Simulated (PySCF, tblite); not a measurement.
# C₅H₁₃BN₂Si: geometry, infrared bands and NMR shifts

Wanted: the infrared bands and NMR shifts of C₅H₁₃BN₂Si (`B1CCN[Si@@H](C2CC2)N1`), by calculation.

Computed with tblite 0.8.0 and PySCF 2.14.0, with density-fitted response routines of our own, on a single molecule in the gas phase. Atoms are numbered from 0 throughout.

**1. The starting structure**

22 atoms, charge 0, multiplicity 1; geometry from: force field or distance geometry start.

Bonds of the start (Å): B0–C1 1.58, C1–C2 1.48, C2–N3 1.44, N3–Si4 1.77, Si4–C5 1.88, C5–C6 1.52, C6–C7 1.50, Si4–N8 1.78, N8–B0 1.52, C7–C5 1.50, B0–H9 1.19, C1–H10 1.12, C1–H11 1.12, C2–H12 1.11, C2–H13 1.12, N3–H14 1.03, Si4–H15 1.48, C5–H16 1.10, C6–H17 1.13, C6–H18 1.10, C7–H19 1.10, C7–H20 1.10, N8–H21 1.03.

**2. Optimising the geometry with GFN2-xTB**

The job: settings as JSON, then the geometry in Å.

```
{"job": {"kind": "relax", "xc": "GFN2-xTB", "basis": "xTB"}, "charge": 0, "multiplicity": 1}
B      2.073700    -1.344100     0.464100
C      2.755800     0.076800     0.628900
C      2.114200     1.162900    -0.146300
N      0.720900     1.397100     0.156700
Si    -0.269800    -0.070400     0.267300
C     -1.806500    -0.004800    -0.809500
C     -2.904600    -0.898400    -0.262000
C     -3.062400     0.594300    -0.258700
N      0.697800    -1.501500    -0.162700
H      2.335600    -2.149300     1.302800
H      3.810600    -0.052100     0.277200
H      2.841100     0.297700     1.722200
H      2.248700     1.066300    -1.244000
H      2.644600     2.112500     0.117300
H      0.342900     2.135200    -0.460400
H     -0.688900    -0.219300     1.678600
H     -1.657600    -0.065600    -1.893800
H     -2.677400    -1.415100     0.712000
H     -3.426900    -1.518000    -1.012900
H     -3.793900     0.963100    -0.997600
H     -3.022900     1.150000     0.694100
H      0.714400    -1.698000    -1.174900
```

On the command line:

```
$ OMP_NUM_THREADS=1 python probes_run.py task.json out
```

This one command runs all jobs of the session in turn.

Log:

```text
step      E/eV     max force
  0    -711.14884    2.419
  1    -711.44318    1.442
  2    -711.59382    0.763
  3    -711.65763    0.594
  4    -711.70091    0.418
  5    -711.72850    0.441
  6    -711.76641    0.539
  7    -711.81344    0.767
  8    -711.87942    0.917
  9    -711.95839    0.890
 10    -712.05267    0.677
 11    -712.12759    0.770
 12    -712.16237    1.776
 13    -712.21398    1.301
 14    -712.26599    0.359
 15    -712.29869    0.340
 16    -712.33392    0.321
 17    -712.35242    0.332
 18    -712.38489    0.363
 19    -712.40946    0.376
 20    -712.42969    0.373
 21    -712.44757    0.374
 22    -712.47326    0.326
 23    -712.50305    0.326
 24    -712.52762    0.317
 25    -712.54230    0.291
 26    -712.55346    0.321
 27    -712.56644    0.222
 28    -712.57969    0.233
 29    -712.58905    0.238
 30    -712.59535    0.236
 31    -712.60303    0.184
 32    -712.61072    0.293
 33    -712.61754    0.182
 34    -712.62193    0.151
 35    -712.62551    0.157
 36    -712.63001    0.155
 37    -712.63514    0.200
 38    -712.63922    0.131
 39    -712.64202    0.093
 40    -712.64405    0.111
 41    -712.64607    0.108
 42    -712.64792    0.101
 43    -712.64933    0.099
 44    -712.65063    0.091
 45    -712.65214    0.114
 46    -712.65364    0.102
 47    -712.65486    0.082
 48    -712.65577    0.076
 49    -712.65665    0.084
 50    -712.65756    0.086
 51    -712.65835    0.073
 52    -712.65897    0.061
 53    -712.65953    0.050
 54    -712.66008    0.065
 55    -712.66052    0.051
 56    -712.66081    0.035
 57    -712.66103    0.030
 58    -712.66128    0.038
 59    -712.66157    0.045
 60    -712.66183    0.033
 61    -712.66201    0.029
 62    -712.66214    0.026
 63    -712.66225    0.028
 64    -712.66235    0.024
 65    -712.66246    0.027
 66    -712.66260    0.035
 67    -712.66279    0.036
 68    -712.66302    0.034
 69    -712.66324    0.032
 70    -712.66347    0.033
 71    -712.66373    0.041
 72    -712.66408    0.050
 73    -712.66449    0.047
 74    -712.66487    0.038
 75    -712.66517    0.030
 76    -712.66539    0.032
 77    -712.66559    0.032
 78    -712.66575    0.030
 79    -712.66589    0.027
 80    -712.66600    0.027
 81    -712.66611    0.035
 82    -712.66623    0.026
 83    -712.66635    0.025
 84    -712.66643    0.018
 85    -712.66650    0.017
 86    -712.66660    0.021
 87    -712.66672    0.028
 88    -712.66685    0.027
 89    -712.66696    0.021
 90    -712.66707    0.022
 91    -712.66719    0.026
 92    -712.66737    0.037
 93    -712.66757    0.044
 94    -712.66775    0.036
 95    -712.66788    0.031
 96    -712.66798    0.028
 97    -712.66807    0.029
 98    -712.66815    0.018
 99    -712.66820    0.017
100    -712.66824    0.014
101    -712.66827    0.016
102    -712.66831    0.012
103    -712.66834    0.015
104    -712.66839    0.018
105    -712.66843    0.021
106    -712.66848    0.018
107    -712.66853    0.016
108    -712.66858    0.016
109    -712.66862    0.019
110    -712.66865    0.020
111    -712.66869    0.015
112    -712.66873    0.019
113    -712.66878    0.020
114    -712.66883    0.016
115    -712.66886    0.011
116    -712.66888    0.011
117    -712.66889    0.013
118    -712.66892    0.019
119    -712.66895    0.020
120    -712.66899    0.014
121    -712.66901    0.015
122    -712.66904    0.014
123    -712.66906    0.016
124    -712.66909    0.015
125    -712.66911    0.009
```

Step by step: (not every step is listed)

```
step  energy from step 0 (eV)  largest force (eV/Å)
   0                   0.0000                2.4193
   1                  -0.2943                1.4417
   2                  -0.4450                0.7630
   3                  -0.5088                0.5935
   4                  -0.5521                0.4180
   5                  -0.5797                0.4413
   6                  -0.6176                0.5392
   7                  -0.6646                0.7671
   8                  -0.7306                0.9174
  19                  -1.2606                0.3762
  30                  -1.4465                0.2357
  41                  -1.4972                0.1085
  52                  -1.5101                0.0615
  63                  -1.5134                0.0285
  74                  -1.5160                0.0382
  85                  -1.5177                0.0170
  96                  -1.5191                0.0281
 107                  -1.5197                0.0164
 118                  -1.5201                0.0187
 120                  -1.5202                0.0144
 121                  -1.5202                0.0148
 122                  -1.5202                0.0136
 123                  -1.5202                0.0161
 124                  -1.5203                0.0150
 125                  -1.5203                0.0086
```

Distances of close pairs at the start and the end, largest changes first:

```
  bond  before (Å)  after (Å)  change (Å)
 B0–N8       1.520      1.390      -0.130
N3–Si4       1.774      1.706      -0.068
 C1–C2       1.481      1.530      +0.050
C6–H17       1.126      1.079      -0.046
Si4–N8       1.780      1.745      -0.035
C1–H10       1.119      1.092      -0.028
N3–H14       1.034      1.006      -0.027
C1–H11       1.119      1.094      -0.025
```

The end geometry stands in the next job.

**3. Infrared spectrum with GFN2-xTB**

The job: settings as JSON, then the geometry in Å.

```
{"job": {"kind": "ir", "xc": "GFN2-xTB", "basis": "xTB"}, "charge": 0, "multiplicity": 1}
B      2.142428    -1.330869     0.214458
C      2.702781     0.079325     0.691770
C      2.186679     1.257867    -0.136986
N      0.742151     1.268282    -0.249438
Si    -0.251207    -0.011775     0.285901
C     -1.790023    -0.125736    -0.775092
C     -2.965082    -0.899939    -0.254674
C     -3.027018     0.588475    -0.318143
N      0.763967    -1.412743     0.057976
H      2.828381    -2.264888     0.025094
H      3.793337     0.127239     0.692417
H      2.378997     0.239888     1.723844
H      2.623972     1.204801    -1.144581
H      2.522690     2.198785     0.318802
H      0.368582     2.169361    -0.496551
H     -0.624070     0.025958     1.717444
H     -1.652470    -0.162971    -1.848763
H     -2.880738    -1.362184     0.717173
H     -3.560676    -1.470109    -0.952911
H     -3.665496     1.044229    -1.060764
H     -2.983903     1.138465     0.609622
H      0.336306    -2.282074    -0.218232
```

Log:

```text
mode    cm-1     km/mol
  1      31.0      0.08
  2      75.0      0.22
  3     100.6      0.37
  4     130.6      7.89
  5     190.6      1.81
  6     220.4      5.77
  7     251.2     46.56
  8     282.6      5.40
  9     291.6     38.27
 10     354.4      6.85
 11     433.8      2.24
 12     505.1     17.92
 13     613.7     12.99
 14     669.8     97.67
 15     680.1     35.14
 16     719.9    157.21
 17     766.6     75.46
 18     788.1    121.50
 19     811.9      1.83
 20     820.2     51.96
 21     843.1      7.91
 22     854.2     67.74
 23     870.0     58.17
 24     968.1      0.38
 25     980.6     29.56
 26    1009.2     47.20
 27    1014.7     17.04
 28    1022.6     13.08
 29    1034.9     62.85
 30    1070.9      0.56
 31    1071.7      2.78
 32    1112.6      0.41
 33    1150.3     15.36
 34    1162.1      0.01
 35    1179.9     12.97
 36    1192.4      7.22
 37    1228.9     75.51
 38    1244.7      7.56
 39    1284.3     42.80
 40    1323.4     31.81
 41    1359.4     29.79
 42    1370.8    413.74
 43    1382.4     70.68
 44    1451.9      0.29
 45    1484.4      1.58
 46    1495.3      3.78
 47    1502.5      1.58
 48    2119.1    323.94
 49    2592.6    236.06
 50    2849.9     71.76
 51    2890.1    103.59
 52    2954.4     64.39
 53    2984.8     67.14
 54    3036.5     35.99
 55    3073.0     14.97
 56    3079.4     34.86
 57    3084.6     36.35
 58    3098.0     90.45
 59    3464.6      3.40
 60    3475.5      4.59
```

Which atoms move in the most intense modes:

```
cm⁻¹  km/mol                         atoms
 670    97.7                      H15 83 %
 720   157.2                      H15 65 %
 788   121.5             Si4 39 %, N8 22 %
1371   413.7              B0 38 %, N8 27 %
2119   323.9                      H15 97 %
2593   236.1                       H9 92 %
2890   103.6            H13 62 %, H12 34 %
3098    90.5  H20 37 %, H17 30 %, H19 12 %
```

**4. NMR shieldings: PBE0/pcSseg-1**

Same as in step 3 but for these lines:

```diff
@@ -1,2 +1,2 @@
-{"job": {"kind": "ir", "xc": "GFN2-xTB", "basis": "xTB"}, "charge": 0, "multiplicity": 1}
+{"job": {"kind": "nmr", "xc": "PBE0", "basis": "pcSseg-1"}, "charge": 0, "multiplicity": 1}
 B      2.142428    -1.330869     0.214458
```

Level: GIAO PBE0/pcSseg-1 NMR shielding, non-relativistic, gas phase.

Log:

```text
coarse grid: 18328 points
cycle   1  E = -621.5595769741  dE =  1.262e+00  |g| = 6.124e-01  |ddm| = 4.200e+00
cycle   2  E = -621.5163092041  dE =  4.327e-02  |g| = 7.674e-01  |ddm| = 1.244e+00
cycle   3  E = -621.6493184277  dE = -1.330e-01  |g| = 7.579e-02  |ddm| = 7.508e-01
cycle   4  E = -621.6503182761  dE = -9.998e-04  |g| = 3.814e-02  |ddm| = 9.654e-02
cycle   5  E = -621.6506560882  dE = -3.378e-04  |g| = 6.209e-03  |ddm| = 3.269e-02
cycle   6  E = -621.6506632558  dE = -7.168e-06  |g| = 2.377e-03  |ddm| = 7.147e-03
final grid: 171000 points
cycle   7  E = -621.6971130225  dE = -4.774e-05  |g| = 1.107e-02  |ddm| = 3.251e-02
cycle   8  E = -621.6970956155  dE =  1.741e-05  |g| = 1.422e-02  |ddm| = 2.329e-02
cycle   9  E = -621.6971430346  dE = -4.742e-05  |g| = 9.098e-04  |ddm| = 1.295e-02
cycle  10  E = -621.6971431941  dE = -1.595e-07  |g| = 3.391e-04  |ddm| = 1.064e-03
cycle  11  E = -621.6971432186  dE = -2.445e-08  |g| = 4.382e-05  |ddm| = 3.161e-04
cycle  12  E = -621.6971432189  dE = -3.865e-10  |g| = 1.535e-05  |ddm| = 6.181e-05
converged SCF energy = -621.6971432189

GIAO shielding tensors (ppm)
atom      isotropic    diamagn.    paramagn.     s11        s22        s33       span
  0 B       56.101     192.226    -136.125     18.289     31.702    118.313    100.024
  1 C      165.643     253.341     -87.698    157.700    161.901    177.327     19.627
  2 C      145.978     238.856     -92.878    127.639    137.254    173.042     45.402
  3 N      234.656     326.185     -91.529    195.917    233.293    274.759     78.841
  4 Si     371.864     882.430    -510.566    349.805    357.502    408.284     58.480
  5 C      189.646     251.614     -61.968    159.072    179.017    230.848     71.776
  6 C      188.082     254.715     -66.633    161.597    180.927    221.722     60.125
  7 C      186.491     254.335     -67.844    160.073    179.768    219.632     59.559
  8 N      130.807     326.844    -196.037     14.971    153.822    223.628    208.657
  9 H       26.065      29.461      -3.396     24.820     26.485     26.890      2.070
 10 H       30.256      28.688       1.568     25.819     27.698     37.251     11.431
 11 H       30.863      31.234      -0.371     27.165     29.141     36.284      9.119
 12 H       28.364      28.793      -0.428     22.601     27.231     35.262     12.661
 13 H       28.298      27.873       0.425     22.342     27.497     35.056     12.714
 14 H       31.132      34.811      -3.679     21.359     30.558     41.480     20.121
 15 H       26.914      31.929      -5.016     22.921     26.174     31.647      8.726
 16 H       32.041      33.200      -1.160     25.124     28.742     42.256     17.132
 17 H       31.621      31.895      -0.274     25.410     28.734     40.719     15.309
 18 H       31.224      30.326       0.899     25.294     26.358     42.021     16.726
 19 H       31.158      30.351       0.807     25.314     26.329     41.833     16.519
 20 H       31.604      31.993      -0.389     25.440     28.657     40.715     15.275
 21 H       26.725      32.773      -6.048     21.620     26.818     31.737     10.117
```

Run time: 86 s. Hardware: 1 thread of Arm Neoverse N1, shared host; peak memory 1.1 GiB.

Shifts follow as δ = σ(reference) − σ, with reference shieldings (ppm) from runs at the same level and on the same kind of geometry: 1H TMS 31.72, 13C TMS 186.9, 29Si TMS 349.2, 15N NH3 267.7, 11B BF3·OEt2 100.1. The references are single molecules in the gas phase, so shifts against H2O, NH3, PH3, H3PO4 or CFCl3 are not on the usual liquid scales and can be off by tens of ppm.

```
atoms                                                   environment  σ (ppm)  δ (ppm)  δ scaled to CDCl3
   C2                                           sp3 CH2 bonded to N    146.0     40.9               38.0
   C1                                           sp3 CH2 bonded to B    165.6     21.3               18.9
   C7                                    three-membered-ring carbon    186.5      0.4               -1.5
   C6                                    three-membered-ring carbon    188.1     -1.2               -3.0
   C5                                    three-membered-ring carbon    189.6     -2.7               -4.6
   H9      hydrogen on a boron bonded to C, N, in a 6-membered ring    26.06     5.65                  –
  H21  hydrogen on a nitrogen bonded to B, Si, in a 6-membered ring    26.73     4.99                  –
  H15  hydrogen on a silicon bonded to C, 2 N, in a 6-membered ring    26.91     4.80                  –
  H13                            hydrogen on an sp3 CH2 bonded to N    28.30     3.42               3.33
  H12                            hydrogen on an sp3 CH2 bonded to N    28.36     3.35               3.27
  H10                            hydrogen on an sp3 CH2 bonded to B    30.26     1.46               1.48
  H11                            hydrogen on an sp3 CH2 bonded to B    30.86     0.85               0.91
  H14  hydrogen on a nitrogen bonded to C, Si, in a 6-membered ring    31.13     0.58                  –
  H19                      hydrogen on a three-membered-ring carbon    31.16     0.56               0.63
  H18                      hydrogen on a three-membered-ring carbon    31.22     0.49               0.57
  H20                      hydrogen on a three-membered-ring carbon    31.60     0.11               0.21
  H17                      hydrogen on a three-membered-ring carbon    31.62     0.10               0.20
  H16                      hydrogen on a three-membered-ring carbon    32.04    -0.32              -0.20
   B0                 boron bonded to C, N, H, in a 6-membered ring     56.1     44.0                  –
   N8             nitrogen bonded to B, Si, H, in a 6-membered ring    130.8    136.9                  –
   N3             nitrogen bonded to C, Si, H, in a 6-membered ring    234.7     33.1                  –
  Si4             silicon bonded to C, 2 N, H, in a 6-membered ring    371.9    -22.7                  –
```

The scaled column applies a straight-line fit of computed shieldings to shifts measured in CDCl3 (root-mean-square error 0.16 ppm for H, 1.9 ppm for C).

The run also stored atomic charges by several schemes (e):

```
atoms  Mulliken    IAO  Hirshfeld  ESP fit
   B0      0.34   0.13       0.14     0.49
   C1     -0.50  -0.42      -0.15    -0.38
   C2      0.02  -0.12      -0.02     0.36
   N3     -0.69  -0.70      -0.25    -0.78
  Si4      1.06   1.15       0.42     0.69
   C5     -0.57  -0.44      -0.14    -0.22
   C6     -0.21  -0.28      -0.09    -0.27
   C7     -0.21  -0.28      -0.09    -0.35
   N8     -0.66  -0.65      -0.26    -0.78
```

Mayer bond orders: B0–C1 0.95, C1–C2 1.06, C2–N3 0.94, N3–Si4 1.02, Si4–C5 0.86, C5–C6 0.95, C6–C7 0.97, Si4–N8 0.89, N8–B0 1.32, C7–C5 0.95.

Ring of atoms B0, C1, C2, N3, Si4, N8: NICS(0) -1.9, NICS(1) -1.8, NICS(1)zz 2.2 ppm (means of both faces).

Ring of atoms C5, C6, C7: NICS(0) -45.7, NICS(1) -9.1, NICS(1)zz -24.3 ppm (means of both faces).

In rings of three or four atoms NICS is ruled by the nearby σ bonds, so it says little on aromaticity.

**5. What came out**

| quantity | value |
| --- | --- |
| strongest single infrared mode (GFN2-xTB) | 1371 cm⁻¹, 414 km/mol |
| zero-point energy (GFN2-xTB) | 113.1 kcal/mol |
| 13C shifts against TMS (PBE0/pcSseg-1) | 40.9, 21.3, 0.4, -1.2, -2.7 ppm |
| 1H shifts against TMS (PBE0/pcSseg-1) | 5.65, 4.99, 4.80, 3.42, 3.35, 1.46, 0.85, 0.58, 0.56, 0.49, 0.11, 0.10, -0.32 ppm |
| 11B shifts against BF3·OEt2 (PBE0/pcSseg-1) | 44.0 ppm |
| 15N shifts against NH3 (PBE0/pcSseg-1) | 136.9, 33.1 ppm |
| 29Si shifts against TMS (PBE0/pcSseg-1) | -22.7 ppm |

Relaxing lowered the energy by 1.520 eV in 125 steps; the close pair that moved most is B0–N8, from 1.520 to 1.390 Å. All 60 modes are real, so the xTB geometry is a minimum. Unscaled tight-binding wavenumbers are off by several per cent, some by more. Its intensities can rank the bands wrongly. The most deshielded carbon is C2 (sp3 CH2 bonded to N), at 40.9 ppm: pulled downfield by the heteroatom. At PBE0/pcSseg-1: The largest span, 209 ppm, is at N8, where the paramagnetic term is -196 ppm.
